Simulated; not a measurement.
# Ge3W2: what a guessed cell relaxes into

The task: take a trial cell of Ge3W2 to zero force and stress.

Computed with an electronic-structure code (DFT PBE, scalar-relativistic, plane waves, PAW, unless a step's input says otherwise).

## (1) Starting point

Symmetry: Pmmm, No. 47, orthorhombic system. Conventional cell: a = 4.074 Å, b = 5.012 Å, c = 6.042 Å, α = 90.00°, β = 90.00°, γ = 90.00°. Ge (site symmetry mmm) has 2 W at 2.04 Å as nearest neighbours. Ge (site symmetry mmm) has 2 Ge at 2.04 Å as nearest neighbours. Around W (site symmetry mmm) lie 2 W at 2.51 Å. Around W (site symmetry mmm) lie 2 Ge at 2.04 Å.

As a file:

```xyz
5
Lattice="4.0738 0.0000 0.0000 0.0000 5.0116 0.0000 0.0000 0.0000 6.0416" Properties=species:S:1:pos:R:3 pbc="T T T"
Ge    0.0000    0.0000    3.0208
Ge    2.0369    0.0000    0.0000
Ge    0.0000    0.0000    0.0000
W     2.0369    2.5058    3.0208
W     2.0369    0.0000    3.0208
```

A structure generator made this guess: species swapped into a database cell of Zr3Cd2 (Pmmm, No. 47), with Ge on the Zr sites and W on the Cd sites. Lengths come from tabulated atomic sizes and are only a guess.

## (2) Probe: one point on a coarse mesh

Input file input.yaml:

```yaml
crystal:
  lattice:
    - [4.07382681, 0.0, 0.0]
    - [0.0, 5.01157543, 0.0]
    - [0.0, 0.0, 6.04156191]
  atoms:
    - { symbol: Ge, position: [0.0, 0.0, 0.5] }
    - { symbol: Ge, position: [0.5, 0.0, 0.0] }
    - { symbol: Ge, position: [0.0, 0.0, 0.0] }
    - { symbol: W, position: [0.5, 0.5, 0.5] }
    - { symbol: W, position: [0.5, 0.0, 0.5] }
basis:
  ecutwfc: 420
kpoints:
  mp_grid: { grid: [4, 4, 4] }
hamiltonian:
  xc: pbe
scf:
  occupations: { method: gaussian, width: 0.1 }
  lower_state_search: "off"
output:
  forces: true
  stress: true
  eigenvalues: true
```

Started as:

```console
$ dft run input.yaml --threads 1 --pin off --max-ram 2560MiB --backend cpu --events-out ev --progress --plain --runs-dir out
```

Output, shortened:

```text
[...]
SCF converged after 10 iterations
Free energy (F): -33639.346728 eV
[...]
E sigma→0 (E₀):  -33639.324179 eV
Entropy (-TS):   -0.045099 eV (-9.020 meV/atom)
Fermi energy:    9.471521 eV
[...]
--- Forces (eV/Å), atoms counted from 1 ---
  atom   1  Ge    -0.00000000    -0.00000000     0.00000000
  atom   2  Ge    -0.00000000     0.00000000     0.00000000
  atom   3  Ge     0.00000000    -0.00000000     0.00000000
  atom   4  W      0.00000000     0.00000000     0.00000000
  atom   5  W      0.00000000     0.00000000     0.00000000
[...]
--- Stress (GPa, compression-positive) ---
       93.729230       0.000000      -0.000000
        0.000000      -4.774047       0.000000
       -0.000000       0.000000      -6.147814
  P = ⅓ Tr σ = 27.6025 GPa (276.025 kbar)
--- Band table (eV; the first three rows and the last of 27) ---
[...]
```

Wall time 8 s (1 thread of Intel Xeon Platinum 8488C (Sapphire Rapids), shared host); peak memory 0.49 GiB.

The probe gives pressure 27.6 GPa, largest force 0.00 eV/Å, gap on this mesh none (metal). A cheap, loose relaxation comes first.

## (3) Rough relaxation on the coarse mesh

input.yaml, as its differences from that of step 2:

```diff
@@ -24 +24,6 @@
   eigenvalues: true
+relax:
+  adjacent_minimum: "off"
+  f_tol: 0.04
+  max_steps: 70
+  cell: { stress_tol: 0.4 }
```

Started as:

```console
$ dft run input.yaml --threads 1 --pin off --max-ram 2560MiB --backend cpu --events-out ev --progress --plain --runs-dir out
```

Output:

```text
Warning: RAYON_NUM_THREADS=1 ignored (pool sized by the plan → 1); use --threads N
Engine: dft, x86_64-unknown-linux-gnu
Pseudopotentials: kind: paw
Pseudopotential: Ge, paw, valence charge 14, recommended cutoff 420 eV (normal), Ge.paw
Pseudopotential: W, paw, valence charge 14, recommended cutoff 420 eV (normal), W.paw
Functional definition: PBE
  parameter kappa = 0.804
  parameter beta = 0.06672455060314922
  exchange = pbe_x(kappa = kappa, mu = beta*pi^2/3)
  correlation = pbe_c(beta = beta)
Crystal: 5 atoms, lattice volume = 123.346 Å³
Basis set: ecut = 420 eV, 2385 PW (Γ), exchange–correlation on 60×72×90 points (8 copies of the dense FFT grid, shifted against one another)
Bands: 42, of which v1, the nominal top of the filled ones, is band 35 counted from 1 (34 counted from 0)
Symmetry: 8 space group operations
Space group: Pmmm (ITA 47), of the structure as read, at distance tolerance 5.0e-5 Å
k-points: 27 of 64
Non-local potential: Ge, projectors of the file, l = 0: 2, l = 1: 2, l = 2: 3, l = 3: 1
Non-local potential: W, projectors of the file, l = 0: 3, l = 1: 2, l = 2: 2, l = 3: 1
PAW form: soft (Blöchl's): semilocal exchange-correlation on the pseudo side does not see the compensation charge
PAW one-centre angular grid: Ge, 590 points (default); XC on 64 Gauss nodes
PAW one-centre angular grid: W, 590 points (default); XC on 64 Gauss nodes
Initial density: superposition of atomic densities (neutral atoms: chi_scale 0, normalization atom), corrected by the library's trained network
Initial wavefunctions: pseudopotential atomic-orbital guess
Functional: x = pbe(κ = 0.804, μ = 0.2195149727645171), c = pbe(β = 0.06672455060314922)
SCF iter   1: F=—  HF=-33639.497413 eV  |F-HF|=—  |Δ(HF+E_count)|=         —  Δρ=2.42e-2  dr2=1.64e0  ethr=1.77e-3  ⟨swp⟩=5.9  Hψ=4493  notcnv=0
preconditioner: auto → LDOS  [metal: Δε(μ)=0.017 eV  Ē_g=5.715 eV  σ=0.100 eV  W_gap=0.10  n_scr=32 (ndim 8)  ℏωp=16.4 eV  f_vac=0.115  D(μ)=6.20/eV (n_scr^D=54)  β→1.0]
SCF iter   2: F=—  HF=-33639.439963 eV  |F-HF|=—  |Δ(HF+E_count)|=   5.74e-2  Δρ=2.15e-2  dr2=7.12e-1  ethr=1.77e-3  ⟨swp⟩=2.0  Hψ=1579  notcnv=0  defer=25
SCF iter   3: F=—  HF=-33639.349001 eV  |F-HF|=—  |Δ(HF+E_count)|=   9.10e-2  Δρ=3.60e-3  dr2=2.37e-2  ethr=1.02e-3  ⟨swp⟩=2.0  Hψ=1240  notcnv=0  defer=26
SCF iter   4: F=—  HF=-33639.347615 eV  |F-HF|=—  |Δ(HF+E_count)|=   1.39e-3  Δρ=2.35e-3  dr2=1.67e-2  ethr=3.38e-5  ⟨swp⟩=1.9  Hψ=1380  notcnv=0  defer=24
SCF iter   5: F=—  HF=-33639.346900 eV  |F-HF|=—  |Δ(HF+E_count)|=   7.15e-4  Δρ=1.11e-3  dr2=2.59e-3  ethr=2.39e-5  ⟨swp⟩=1.8  Hψ=1214  notcnv=0  defer=24
SCF iter   6: F=—  HF=-33639.346703 eV  |F-HF|=—  |Δ(HF+E_count)|=   1.96e-4  Δρ=2.60e-4  dr2=1.84e-4  ethr=3.71e-6  ⟨swp⟩=2.0  Hψ=1170  notcnv=0  defer=24
SCF iter   7: F=—  HF=-33639.346697 eV  |F-HF|=—  |Δ(HF+E_count)|=   5.94e-6  Δρ=1.18e-4  dr2=2.12e-5  ethr=2.63e-7  ⟨swp⟩=2.0  Hψ=1330  notcnv=0  defer=24
SCF iter   8: F=—  HF=-33639.346729 eV  |F-HF|=—  |Δ(HF+E_count)|=   3.13e-5  Δρ=7.59e-5  dr2=6.34e-6  ethr=3.03e-8  ⟨swp⟩=2.0  Hψ=1748  notcnv=0  defer=24
SCF iter   9: F=—  HF=-33639.346728 eV  |F-HF|=—  |Δ(HF+E_count)|=   8.21e-7  Δρ=2.60e-5  dr2=1.51e-6  ethr=9.06e-9  ⟨swp⟩=2.0  Hψ=1710  notcnv=0  defer=24
SCF iter  10: F=-33639.346728 eV  HF=-33639.346728 eV  |F-HF|=6.60e-9  |Δ(HF+E_count)|=   9.69e-9  Δρ=3.64e-6  dr2=1.02e-8  ethr=1.43e-10  ⟨swp⟩=7.3  Hψ=4528  notcnv=0
the search or the solves at the SCF's close seem to have found levels that the self-consistency loop had missed (the run counts 1). By its estimate they hold under 1e-12 electrons; where the run keeps them, the occupations were computed again with them
SCF 1 converged in 10 iterations: F = -33639.346728 eV  dr2 = 1.02e-8
relax step   1: F+E_penalty+E_count = -33639.34672792 eV  Δ(F+E_penalty+E_count) = +0.000e0 eV  max|allowed force component| = 4.039e-29 eV/Å  Δτ_max = 0.0000 Å  P = +27.602 GPa  Ω = 123.346 Å³  (10 SCF iters, dr2 threshold 1.00e-7 eV, accepted)
Crystal: 5 atoms, lattice volume = 128.386 Å³
Basis set: ecut = 420 eV, 2479 PW (Γ), exchange–correlation on 60×72×90 points (8 copies of the dense FFT grid, shifted against one another)
Initial density: handed on by an earlier stage of this run
Initial wavefunctions: those handed on with the density
iter 1 solved again at ethr=2.30e-3 eV; its pass at ethr=3.10e-3 eV (dr2=1.61e0 eV) is discarded
SCF iter   1: F=—  HF=-33642.206874 eV  |F-HF|=—  |Δ(HF+E_count)|=         —  Δρ=2.06e-2  dr2=1.61e0  ethr=2.30e-3  ⟨swp⟩=1.0  Hψ=5558  notcnv=0
preconditioner: auto → LDOS  [metal: Δε(μ)=0.015 eV  Ē_g=5.399 eV  σ=0.100 eV  W_gap=0.09  n_scr=32 (ndim 8)  ℏωp=16.1 eV  f_vac=0.115  D(μ)=8.87/eV (n_scr^D=94)  β→1.0]
SCF iter   2: F=—  HF=-33642.137239 eV  |F-HF|=—  |Δ(HF+E_count)|=   6.96e-2  Δρ=1.26e-2  dr2=4.03e-1  ethr=2.30e-3  ⟨swp⟩=2.0  Hψ=1503  notcnv=0
SCF iter   3: F=—  HF=-33642.101712 eV  |F-HF|=—  |Δ(HF+E_count)|=   3.55e-2  Δρ=2.34e-3  dr2=8.65e-3  ethr=5.76e-4  ⟨swp⟩=2.0  Hψ=1476  notcnv=0  defer=22
SCF iter   4: F=—  HF=-33642.101026 eV  |F-HF|=—  |Δ(HF+E_count)|=   6.86e-4  Δρ=1.36e-3  dr2=1.75e-3  ethr=1.24e-5  ⟨swp⟩=2.1  Hψ=1512  notcnv=0  defer=22
SCF iter   5: F=—  HF=-33642.100728 eV  |F-HF|=—  |Δ(HF+E_count)|=   2.97e-4  Δρ=3.85e-4  dr2=2.61e-4  ethr=2.51e-6  ⟨swp⟩=2.0  Hψ=1325  notcnv=0  defer=22
SCF iter   6: F=—  HF=-33642.100770 eV  |F-HF|=—  |Δ(HF+E_count)|=   4.15e-5  Δρ=9.27e-5  dr2=1.18e-5  ethr=3.73e-7  ⟨swp⟩=1.8  Hψ=1184  notcnv=0  defer=22
SCF iter   7: F=—  HF=-33642.100770 eV  |F-HF|=—  |Δ(HF+E_count)|=   4.83e-7  Δρ=3.22e-5  dr2=1.57e-6  ethr=1.68e-8  ⟨swp⟩=2.0  Hψ=1259  notcnv=0  defer=22
SCF iter   8: F=-33642.100771 eV  HF=-33642.100771 eV  |F-HF|=7.86e-8  |Δ(HF+E_count)|=   8.90e-7  Δρ=8.95e-6  dr2=1.66e-7  ethr=7.14e-10  ⟨swp⟩=8.1  Hψ=4276  notcnv=0
SCF 2 converged in 8 iterations: F = -33642.100771 eV  dr2 = 1.66e-7
relax step   2: F+E_penalty+E_count = -33642.10077119 eV  Δ(F+E_penalty+E_count) = -2.754e0 eV  max|allowed force component| = 5.554e-29 eV/Å  Δτ_max = 0.0000 Å  P = +15.266 GPa  Ω = 128.386 Å³  energy of the carried Pulay correction = -1.202e-3 eV  (8 SCF iters, dr2 threshold 5.00e-7 eV, accepted)
Crystal: 5 atoms, lattice volume = 130.792 Å³
Basis set: ecut = 420 eV, 2549 PW (Γ), exchange–correlation on 60×72×90 points (8 copies of the dense FFT grid, shifted against one another)
iter 1 solved again at ethr=1.31e-3 eV; its pass at ethr=3.10e-3 eV (dr2=9.14e-1 eV) is discarded
SCF iter   1: F=—  HF=-33643.904206 eV  |F-HF|=—  |Δ(HF+E_count)|=         —  Δρ=1.59e-2  dr2=9.19e-1  ethr=1.31e-3  ⟨swp⟩=1.0  Hψ=5978  notcnv=0
preconditioner: auto → LDOS  [metal: Δε(μ)=0.021 eV  Ē_g=5.305 eV  σ=0.100 eV  W_gap=0.11  n_scr=28 (ndim 8)  ℏωp=15.9 eV  f_vac=0.109  D(μ)=9.37/eV (n_scr^D=106)  β→1.0]
SCF iter   2: F=—  HF=-33643.868280 eV  |F-HF|=—  |Δ(HF+E_count)|=   3.59e-2  Δρ=1.04e-2  dr2=2.93e-1  ethr=1.31e-3  ⟨swp⟩=2.0  Hψ=1554  notcnv=0  defer=1
SCF iter   3: F=—  HF=-33643.846249 eV  |F-HF|=—  |Δ(HF+E_count)|=   2.20e-2  Δρ=2.75e-3  dr2=2.64e-2  ethr=4.19e-4  ⟨swp⟩=2.0  Hψ=1470  notcnv=0  defer=12
SCF iter   4: F=—  HF=-33643.844996 eV  |F-HF|=—  |Δ(HF+E_count)|=   1.25e-3  Δρ=1.45e-3  dr2=3.29e-3  ethr=3.77e-5  ⟨swp⟩=1.6  Hψ=1188  notcnv=0  defer=12
SCF iter   5: F=—  HF=-33643.844617 eV  |F-HF|=—  |Δ(HF+E_count)|=   3.79e-4  Δρ=3.61e-4  dr2=1.61e-4  ethr=4.70e-6  ⟨swp⟩=1.1  Hψ=1122  notcnv=0  defer=12
SCF iter   6: F=—  HF=-33643.844641 eV  |F-HF|=—  |Δ(HF+E_count)|=   2.35e-5  Δρ=1.20e-4  dr2=2.75e-5  ethr=2.30e-7  ⟨swp⟩=2.0  Hψ=1289  notcnv=0  defer=12
SCF iter   7: F=—  HF=-33643.844641 eV  |F-HF|=—  |Δ(HF+E_count)|=   6.29e-7  Δρ=4.83e-5  dr2=4.78e-6  ethr=3.93e-8  ⟨swp⟩=1.3  Hψ=1125  notcnv=0  defer=12
SCF iter   8: F=-33643.844641 eV  HF=-33643.844641 eV  |F-HF|=2.41e-7  |Δ(HF+E_count)|=   1.07e-7  Δρ=1.16e-5  dr2=3.35e-7  ethr=7.14e-10  ⟨swp⟩=6.0  Hψ=4147  notcnv=0
SCF 3 converged in 8 iterations: F = -33643.844641 eV  dr2 = 3.35e-7
relax step   3: F+E_penalty+E_count = -33643.84464095 eV  Δ(F+E_penalty+E_count) = -1.744e0 eV  max|allowed force component| = 4.970e-30 eV/Å  Δτ_max = 0.0000 Å  P = +7.802 GPa  Ω = 130.792 Å³  energy of the carried Pulay correction = -1.717e-3 eV  (8 SCF iters, dr2 threshold 5.00e-7 eV, accepted)
[... from here on, the SCF cycles and remarks between the steps are left out ...]
relax step   4: F+E_penalty+E_count = -33645.12051939 eV  Δ(F+E_penalty+E_count) = -1.276e0 eV  max|allowed force component| = 1.135e-29 eV/Å  Δτ_max = 0.0000 Å  P = +4.221 GPa  Ω = 129.998 Å³  energy of the carried Pulay correction = -1.448e-3 eV  (9 SCF iters, dr2 threshold 5.00e-7 eV, accepted)
relax step   5: F+E_penalty+E_count = -33645.92949500 eV  Δ(F+E_penalty+E_count) = -8.090e-1 eV  max|allowed force component| = 4.591e-29 eV/Å  Δτ_max = 0.0000 Å  P = +2.116 GPa  Ω = 128.260 Å³  energy of the carried Pulay correction = -9.474e-4 eV  (9 SCF iters, dr2 threshold 5.00e-7 eV, accepted)
relax step   6: F+E_penalty+E_count = -33646.24158840 eV  Δ(F+E_penalty+E_count) = -3.121e-1 eV  max|allowed force component| = 1.009e-29 eV/Å  Δτ_max = 0.0000 Å  P = +1.324 GPa  Ω = 126.121 Å³  energy of the carried Pulay correction = -3.430e-4 eV  (9 SCF iters, dr2 threshold 5.00e-7 eV, accepted)
relax step   7: F+E_penalty+E_count = -33646.23224500 eV  Δ(F+E_penalty+E_count) = +9.343e-3 eV  max|allowed force component| = 1.885e-29 eV/Å  Δτ_max = 0.0000 Å  P = -0.467 GPa  Ω = 128.215 Å³  energy of the carried Pulay correction = -8.460e-4 eV  (8 SCF iters, dr2 threshold 5.00e-7 eV, rejected (line search))
relax step   8: F+E_penalty+E_count = -33646.24872226 eV  Δ(F+E_penalty+E_count) = -7.134e-3 eV  max|allowed force component| = 3.597e-29 eV/Å  Δτ_max = 0.0000 Å  P = +0.045 GPa  Ω = 127.949 Å³  energy of the carried Pulay correction = -7.919e-4 eV  (10 SCF iters, accepted)
relax step   9: F+E_penalty+E_count = -33646.38503866 eV  Δ(F+E_penalty+E_count) = -1.363e-1 eV  max|allowed force component| = 4.433e-29 eV/Å  Δτ_max = 0.0000 Å  P = +1.475 GPa  Ω = 127.949 Å³  stress off target by 4.00e0 GPa  SCF on the basis re-selected at this cell (its energy is not comparable with the rows above)  (10 SCF iters)
relax step  10: F+E_penalty+E_count = -33646.41160462 eV  Δ(F+E_penalty+E_count) = -2.657e-2 eV  max|allowed force component| = 1.818e-28 eV/Å  Δτ_max = 0.0000 Å  P = +0.456 GPa  Ω = 129.442 Å³  energy of the carried Pulay correction = -3.039e-4 eV  (7 SCF iters, dr2 threshold 5.00e-7 eV, accepted)
relax step  11: F+E_penalty+E_count = -33646.41330413 eV  Δ(F+E_penalty+E_count) = -1.700e-3 eV  max|allowed force component| = 2.019e-29 eV/Å  Δτ_max = 0.0000 Å  P = -0.130 GPa  Ω = 130.397 Å³  energy of the carried Pulay correction = -5.123e-4 eV  (7 SCF iters, dr2 threshold 5.00e-7 eV, accepted)
iter 1 solved again at ethr=9.62e-8 eV; its pass at ethr=3.10e-3 eV (dr2=6.73e-5 eV) is discarded
SCF iter   1: F=—  HF=-33646.405388 eV  |F-HF|=—  |Δ(HF+E_count)|=         —  Δρ=6.17e-4  dr2=2.82e-5  ethr=9.62e-8  ⟨swp⟩=3.6  Hψ=7151  notcnv=0
preconditioner: auto → LDOS  [metal: Δε(μ)=0.006 eV  Ē_g=16.822 eV  σ=0.100 eV  W_gap=0.03  n_scr=30 (ndim 8)  ℏωp=23.9 eV  f_vac=0.090  D(μ)=9.06/eV (n_scr^D=92)  β→1.0]
SCF iter   2: F=—  HF=-33646.413782 eV  |F-HF|=—  |Δ(HF+E_count)|=   8.39e-3  Δρ=5.42e-5  dr2=1.54e-5  ethr=4.02e-8  ⟨swp⟩=3.0  Hψ=1556  notcnv=0
SCF iter   3: F=—  HF=-33646.413767 eV  |F-HF|=—  |Δ(HF+E_count)|=   1.47e-5  Δρ=3.17e-5  dr2=1.62e-6  ethr=2.21e-8  ⟨swp⟩=2.0  Hψ=1243  notcnv=0
SCF iter   4: F=—  HF=-33646.413781 eV  |F-HF|=—  |Δ(HF+E_count)|=   1.35e-5  Δρ=1.56e-5  dr2=9.06e-7  ethr=2.31e-9  ⟨swp⟩=2.5  Hψ=1780  notcnv=0
SCF iter   5: F=—  HF=-33646.413781 eV  |F-HF|=—  |Δ(HF+E_count)|=   9.91e-8  Δρ=6.35e-6  dr2=8.99e-8  ethr=1.29e-9  ⟨swp⟩=2.1  Hψ=1709  notcnv=0
SCF iter   6: F=—  HF=-33646.413781 eV  |F-HF|=—  |Δ(HF+E_count)|=   7.06e-8  Δρ=3.63e-6  dr2=2.14e-8  ethr=1.28e-10  ⟨swp⟩=2.1  Hψ=1675  notcnv=0
SCF iter   7: F=—  HF=-33646.413781 eV  |F-HF|=—  |Δ(HF+E_count)|=  1.02e-10  Δρ=1.65e-6  dr2=5.25e-9  ethr=3.06e-11  ⟨swp⟩=1.1  Hψ=1146  notcnv=0
SCF iter   8: F=-33646.413781 eV  HF=-33646.413781 eV  |F-HF|=9.60e-10  |Δ(HF+E_count)|=   3.14e-9  Δρ=5.98e-7  dr2=4.00e-10  ethr=4.57e-12  ⟨swp⟩=4.0  Hψ=3413  notcnv=0
SCF 12 converged in 8 iterations: F = -33646.413781 eV  dr2 = 4.00e-10
relax step  12: F+E_penalty+E_count = -33646.41378104 eV  Δ(F+E_penalty+E_count) = -4.769e-4 eV  max|allowed force component| = 2.154e-29 eV/Å  Δτ_max = 0.0000 Å  P = -0.136 GPa  Ω = 130.397 Å³  stress off target by 1.66e-1 GPa  SCF on the basis re-selected at this cell (its energy is not comparable with the rows above)  (8 SCF iters)
basis re-selected at this cell: Δ(F+E_penalty+E_count) = -4.769e-4 eV, ΔP = -0.006 GPa vs the last step (what re-selecting the basis moved, of the pressure what is left beyond the Pulay correction that the steps carried, after the strain that the cell walked since its last selection, with what the two solves' SCF thresholds leave and, on support functions, any second-order correction that the steps lacked; it is no measure of the basis error at this ecutwfc). This SCF's stress stands 1.66e-1 GPa from its target on what of the cell is left free (relax.cell.stress_tol is 4.00e-1 GPa) and its largest allowed force component is 2.15e-29 eV/Å (relax.f_tol is 4.00e-2 eV/Å): within both
SCF converged after 8 iterations
Free energy (F): -33646.413781 eV
Harris-Foulkes:  -33646.413781 eV  (|F-HF|=9.60e-10)
Internal energy: -33646.368548 eV  (E = F + TS)
E sigma→0 (E₀):  -33646.391164 eV
Entropy (-TS):   -0.045233 eV (-9.047 meV/atom)
Fermi energy:    8.844989 eV
--- Per-component energies (eV) ---
  E_band       = -964.701514
  E_kinetic    = 1222.370051
  E_local      = -10693.929308  (includes V_loc(G=0)·N_el)
  E_nonlocal   = 1256.320688
  E_hartree    = 4543.168655
  E_xc         = -752.465260
  E_vxc        = -660.354874  (∫ρ·V_xc dr)
  E_paw        = -23178.002936  (= ΣΔE_a)
  E_vpaw       = -1175.446449  (= ΣTr[D̂ρ^β])
  E_aug_tail   = 0.000803  (compensation charges beyond the density's cutoff)
  E_ewald      = -6043.831242
  E_smearing   = -0.045233  (= −TS)
  E_closure    = -0.000000  (closes the sum)
  Σ components = -33646.413781   (vs F -33646.413781, Δ=0.00e0)
--- Forces (eV/Å), atoms counted from 1 ---
  atom   1  Ge    -0.00000000     0.00000000     0.00000000
  atom   2  Ge     0.00000000     0.00000000     0.00000000
  atom   3  Ge     0.00000000     0.00000000     0.00000000
  atom   4  W      0.00000000    -0.00000000     0.00000000
  atom   5  W     -0.00000000     0.00000000     0.00000000
  max |Σ_I F_I| component: 1.87e-29 eV/Å
--- Stress (GPa, compression-positive) ---
       -0.162618      -0.000000       0.000000
       -0.000000      -0.077957      -0.000000
        0.000000      -0.000000      -0.166479
  P = ⅓ Tr σ = -0.1357 GPa (-1.357 kbar)
--- Band table (eV; the first three rows and the last of 27) ---
  k-point 0: bands = ["-65.4235", "-64.8066", "-30.4707", "-29.7083", "-29.7083", "-29.1881", "-29.1881", "-28.1022", "-16.0586", "-16.0294", "-15.9801", "-15.9801", "-15.9511", "-15.6911", "-15.6840", "-15.6839", "-15.6610", "-15.6139", "-15.6109", "-15.6109", "-15.5856", "-15.5795", "-15.5691", "-2.4566", "0.8821", "3.3938", "4.6172", "4.7744", "4.7744", "5.8144", "5.8144", "6.8907", "7.4943", "8.0226", "8.8767", "9.1995", "9.1997", "9.6580", "10.2209", "10.6180", "11.9575", "12.4854"]
  k-point 1: bands = ["-65.4235", "-64.8066", "-30.4707", "-29.7086", "-29.7083", "-29.1904", "-29.1881", "-28.1022", "-16.0460", "-16.0136", "-15.9800", "-15.9749", "-15.9463", "-15.6976", "-15.6895", "-15.6839", "-15.6651", "-15.6136", "-15.6110", "-15.6101", "-15.5884", "-15.5811", "-15.5769", "-2.1091", "0.4031", "2.7625", "4.3131", "4.7082", "5.3806", "5.8243", "6.1298", "7.5248", "7.6062", "7.8368", "8.4967", "9.0370", "9.0422", "9.8964", "10.1301", "11.0886", "11.6964", "12.6175"]
  k-point 2: bands = ["-65.4235", "-64.8065", "-30.4707", "-29.7090", "-29.7083", "-29.1928", "-29.1882", "-28.1022", "-16.0420", "-15.9843", "-15.9799", "-15.9694", "-15.9413", "-15.7126", "-15.6953", "-15.6839", "-15.6690", "-15.6188", "-15.6111", "-15.6092", "-15.5929", "-15.5812", "-15.5760", "-1.3970", "-0.6287", "3.2974", "3.9090", "4.6438", "5.1124", "5.2375", "5.8344", "7.5667", "8.3971", "8.6733", "8.9262", "9.0732", "9.3710", "10.0708", "10.1255", "10.9682", "11.7205", "12.3038"]
  k-point 26: bands = ["-65.4029", "-64.8289", "-29.6687", "-29.6687", "-29.6243", "-29.2372", "-29.2372", "-29.0849", "-15.9922", "-15.9694", "-15.9693", "-15.9677", "-15.9322", "-15.7126", "-15.7126", "-15.6979", "-15.6929", "-15.6112", "-15.6078", "-15.5986", "-15.5985", "-15.5909", "-15.5909", "-0.2862", "0.2856", "0.2856", "3.8948", "5.9865", "6.2137", "6.2139", "7.4431", "7.4789", "8.2920", "8.5732", "8.5732", "8.8143", "8.9637", "8.9873", "9.7366", "10.7420", "10.7975", "10.7976"]
--- Relaxed structure (10 steps of the walk, 9 accepted, 2 SCFs on fresh bases) ---
  F+E_penalty+E_count = -33646.41378104 eV   max|allowed force component| = 2.154e-29 eV/Å   (the final SCF, on the basis selected at the relaxed cell)
  cell:  # Å, volume = 130.3972 Å³
    - [5.169822024920683, 2.957767640137257e-32, -2.821440748559743e-17]
    - [3.401087401381951e-32, 4.878727115656655, -1.7402321712019546e-32]
    - [-4.184249785969776e-17, -2.0978872905222e-32, 5.169947788833715]
  atoms:
    - { symbol: Ge, position: [-7.703719777548943e-34, 1.2687052800479906e-36, 0.5] }
    - { symbol: Ge, position: [0.5, 1.3813287389320914e-36, -3.851859888774472e-34] }
    - { symbol: Ge, position: [1.1504521952180125e-34, 1.2300035642711279e-36, -7.418412301374843e-68] }
    - { symbol: W, position: [0.5, 0.49999999999999994, 0.5] }
    - { symbol: W, position: [0.5, -1.2832624026864944e-36, 0.5] }
```

Run time: 89 s. Hardware: 1 thread of Intel Xeon Platinum 8488C (Sapphire Rapids), shared host; peak memory 0.52 GiB.

Step by step:

```
step  energy from step 1 (eV/cell)  largest force component (eV/Å)  pressure (GPa)  volume (Å³)
   1                        0.0000                          0.0000           27.60       123.35
   2                       -2.7540                          0.0000           15.27       128.39
   3                       -4.4979                          0.0000            7.80       130.79
   4                       -5.7738                          0.0000            4.22       130.00
   5                       -6.5828                          0.0000            2.12       128.26
   6                       -6.8949                          0.0000            1.32       126.12
   7                       -6.8855                          0.0000           -0.47       128.22
   8                       -6.9020                          0.0000            0.05       127.95
   9                       -7.0383                          0.0000            1.48       127.95
  10                       -7.0649                          0.0000            0.46       129.44
  11                       -7.0666                          0.0000           -0.13       130.40
  12                       -7.0671                          0.0000           -0.14       130.40
```

Step 1 is the start. Steps 9, 12 each repeat the geometry before them on a plane-wave basis chosen anew, so the energy can jump there without any move. Step 7 was tried and not accepted.

|  | before | after | change |
| --- | --- | --- | --- |
| a (Å) | 4.074 | 5.170 | +26.9 % |
| b (Å) | 5.012 | 4.879 | -2.7 % |
| c (Å) | 6.042 | 5.170 | -14.4 % |
| volume (Å³/atom) | 24.67 | 26.08 | +5.7 % |
| shortest distance (Å) | 2.037 | 2.439 | +19.8 % |
| space group (0.01 Å) | Pmmm | P4/mmm | changed |

[end of part 1 of 2]
